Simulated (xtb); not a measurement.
**GFN2-xTB run of NbN3H6O (SMILES [NH]=[Nb]([NH2])([NH2])[OH])**

Aim: the vertical singlet–triplet gap of NbN3H6O at GFN2-xTB, from 2 runs. 

The results are computed with xtb 6.7.1.

3 further runs of the same task are left out: 3 set aside as unsound or not needed.

### Step 1. The molecule

The species is NbN3H6O (11 atoms), meant as a singlet with charge 0. SMILES: `[NH]=[Nb]([NH2])([NH2])[OH]`. The shape is that of a PBE0-D4/def2-TZVP optimisation. This is one conformer, not always the lowest.

Bond lengths: N1–Nb2 1.749 Å, Nb2–N3 1.984 Å, Nb2–N4 1.984 Å, Nb2–O5 1.915 Å, N1–H6 1.008 Å, N3–H7 1.008 Å, N3–H8 1.011 Å, N4–H9 1.008 Å, N4–H10 1.011 Å, O5–H11 0.956 Å. Some angles: N1–Nb2–N3 105.5°, N1–Nb2–N4 105.5°, N1–Nb2–O5 114.6°, N3–Nb2–N4 112.5°, N3–Nb2–O5 109.3°, N4–Nb2–O5 109.3°, Nb2–N1–H6 173.3°, Nb2–N3–H7 125.8°, Nb2–N3–H8 124.1°, Nb2–N4–H9 125.8°.

### Step 2. Energy and forces at GFN2-xTB

Input file .CHRG:

```
0
```

Input file .UHF:

```
0
```

Input file struc.xyz:

```xyz
11

N     -1.55190000     0.45470000     0.81920000
Nb    -0.17710000    -0.03390000    -0.14440000
N      0.64760000    -1.54950000     0.83590000
N      1.00820000     1.55570000    -0.22360000
O     -0.60780000    -0.59140000    -1.92510000
H     -2.41010000     0.71220000     1.28100000
H      0.35960000    -1.89510000     1.73740000
H      1.46650000    -2.05000000     0.51950000
H      0.86130000     2.42550000     0.26330000
H      1.88870000     1.58160000    -0.71890000
H     -1.41940000    -0.66670000    -2.42380000
```

Command:

```
$ xtb struc.xyz --grad > out.txt 2> xtb.err
```

The log of the run:

```text
* xtb version 6.7.1
[...]
          :  # basis functions                  32          :
[...]
          :  # electrons                        32          :
[...]
          :  Hamiltonian                  GFN2-xTB          :
[...]
          :  net charge                          0          :
          :  unpaired electrons                  0          :
[...]
   *** convergence criteria satisfied after 29 iterations ***
[...]
         ::                     SUMMARY                     ::
         :::::::::::::::::::::::::::::::::::::::::::::::::::::
         :: total energy             -17.711001121255 Eh    ::
         :: gradient norm              0.040691685714 Eh/a0 ::
         :: HOMO-LUMO gap              3.520296880792 eV    ::
         ::.................................................::
         :: SCC energy               -17.875511144227 Eh    ::
         :: -> isotropic ES            0.078938258513 Eh    ::
         :: -> anisotropic ES          0.003980659030 Eh    ::
         :: -> anisotropic XC         -0.001556098629 Eh    ::
         :: -> dispersion             -0.006233005923 Eh    ::
         :: repulsion energy           0.164510022972 Eh    ::
         :: add. restraining           0.000000000000 Eh    ::
         :: total charge              -0.000000000000 e     ::
         :::::::::::::::::::::::::::::::::::::::::::::::::::::
[...]
        16        2.0000           -0.3761491             -10.2355 (HOMO)
        17                         -0.2467806              -6.7152 (LUMO)
[...]
     #   Z          covCN         q      C6AA      α(0)
     1   7 N        1.644    -0.329    29.086     7.954
     2  41 Nb       3.117     0.352   353.919    39.616
     3   7 N        2.503    -0.365    29.469     8.062
     4   7 N        2.503    -0.365    29.468     8.062
     5   8 O        1.538    -0.502    23.028     6.474
     6   1 H        0.863     0.207     1.072     1.621
     7   1 H        0.866     0.181     1.206     1.720
     8   1 H        0.867     0.172     1.261     1.758
     9   1 H        0.866     0.181     1.206     1.720
    10   1 H        0.867     0.172     1.261     1.758
    11   1 H        0.814     0.297     0.730     1.341
[...]
     #   Z sym  total        # sym  WBO       # sym  WBO       # sym  WBO
 ---------------------------------------------------------------------------
     1   7 N    3.478 --     2 Nb   2.421     6 H    0.880
     2  41 Nb   6.347 --     1 N    2.421     4 N    1.232     3 N    1.232
                             5 O    1.142
     3   7 N    3.283 --     2 Nb   1.232     7 H    0.915     8 H    0.914
     4   7 N    3.283 --     2 Nb   1.232     9 H    0.915    10 H    0.914
     5   8 O    2.199 --     2 Nb   1.142    11 H    0.861
     6   1 H    0.957 --     1 N    0.880
     7   1 H    0.967 --     3 N    0.915
     8   1 H    0.970 --     3 N    0.914
     9   1 H    0.967 --     4 N    0.915
    10   1 H    0.970 --     4 N    0.914
    11   1 H    0.912 --     5 O    0.861
 ---------------------------------------------------------------------------
[...]
molecular dipole:
                 x           y           z       tot (Debye)
 q only:        0.051       0.186       0.563
   full:        0.826      -0.221      -0.366       2.364
molecular quadrupole (traceless):
[...]
          | TOTAL ENERGY              -17.711001121255 Eh   |
          | GRADIENT NORM               0.040691685714 Eh/α |
          | HOMO-LUMO GAP               3.520296880792 eV   |
           -------------------------------------------------
[...]
```

Standard error:

```text
normal termination of xtb
```

Wall time 0.033 s (1 thread of AMD EPYC 9R45 (Zen 5), shared host).

### Step 3. The triplet

.CHRG is that of step 2.

Input file .UHF:

```
2
```

Input file start.xyz:

```xyz
11
H6N3NbO
N     -1.55190     0.45470     0.81920
Nb    -0.17710    -0.03390    -0.14440
N      0.64760    -1.54950     0.83590
N      1.00820     1.55570    -0.22360
O     -0.60780    -0.59140    -1.92510
H     -2.41010     0.71220     1.28100
H      0.35960    -1.89510     1.73740
H      1.46650    -2.05000     0.51950
H      0.86130     2.42550     0.26330
H      1.88870     1.58160    -0.71890
H     -1.41940    -0.66670    -2.42380
```

Command:

```
$ xtb start.xyz --grad --gfn2 > run.log 2> xtb.err
```

The log of the run (excerpt; [...] marks lines left out):

```text
* xtb version 6.7.1
[...]
          :  # basis functions                  32          :
[...]
          :  # electrons                        32          :
[...]
          :  Hamiltonian                  GFN2-xTB          :
[...]
          :  net charge                          0          :
          :  unpaired electrons                  2          :
[...]
   *** convergence criteria satisfied after 42 iterations ***
[...]
         ::                     SUMMARY                     ::
         :::::::::::::::::::::::::::::::::::::::::::::::::::::
         :: total energy             -17.571099638354 Eh    ::
         :: gradient norm              0.101139657252 Eh/a0 ::
         :: HOMO-LUMO gap              0.066221190178 eV    ::
         ::.................................................::
         :: SCC energy               -17.735609661326 Eh    ::
         :: -> isotropic ES            0.074851103580 Eh    ::
         :: -> anisotropic ES         -0.000180849033 Eh    ::
         :: -> anisotropic XC          0.001965641283 Eh    ::
         :: -> dispersion             -0.006184835689 Eh    ::
         :: repulsion energy           0.164510022972 Eh    ::
         :: add. restraining           0.000000000000 Eh    ::
         :: total charge              -0.000000000000 e     ::
         :::::::::::::::::::::::::::::::::::::::::::::::::::::
[...]
        17        0.7826           -0.2382540              -6.4832 (HOMO)
        18        0.2174           -0.2358204              -6.4170 (LUMO)
[...]
molecular dipole:
                 x           y           z       tot (Debye)
 q only:        0.216       0.196       0.648
   full:        0.668      -0.053       0.070       1.714
molecular quadrupole (traceless):
[...]
          | TOTAL ENERGY              -17.571099638354 Eh   |
          | GRADIENT NORM               0.101139657252 Eh/α |
          | HOMO-LUMO GAP               0.066221190178 eV   |
           -------------------------------------------------
[...]
```

Standard error:

```text
normal termination of xtb
```

Run time: 0.034 s. Hardware: 1 thread of AMD EPYC 9R45 (Zen 5), shared host.

### Step 4. What came out

At GFN2-xTB:

```
                                        quantity          value
                           singlet: total energy   -17.71100 Eh
                          singlet: dipole moment         2.36 D
                            singlet: HOMO energy      -10.24 eV
                            singlet: LUMO energy       -6.72 eV
                          singlet: HOMO–LUMO gap        3.52 eV
                      singlet: dispersion energy  -16.36 kJ/mol
               singlet: largest force on an atom     1.427 eV/Å
         singlet: mean polarisability (D4 model)     80.1 bohr³
                           triplet: total energy   -17.57110 Eh
                          triplet: dipole moment         1.71 D
            triplet: HOMO energy (partly filled)       -6.48 eV
                            triplet: LUMO energy       -6.42 eV
                      triplet: dispersion energy  -16.24 kJ/mol
               triplet: largest force on an atom     3.514 eV/Å
         triplet: mean polarisability (D4 model)     80.1 bohr³
vertical energy of the triplet above the singlet       3.807 eV
```

In words: The method runs without spin polarisation, so open shells lack the exchange term that lowers high spin: such gaps come out too high and can have the wrong sign. The largest force (singlet) is 1.43 eV/Å: the shape isn't a stationary point for this species at this level. At this shape the triplet lies 3.81 eV (88 kcal/mol) above the singlet. Mulliken charges (triplet) run from -0.51 on O5 to +0.30 on H11.
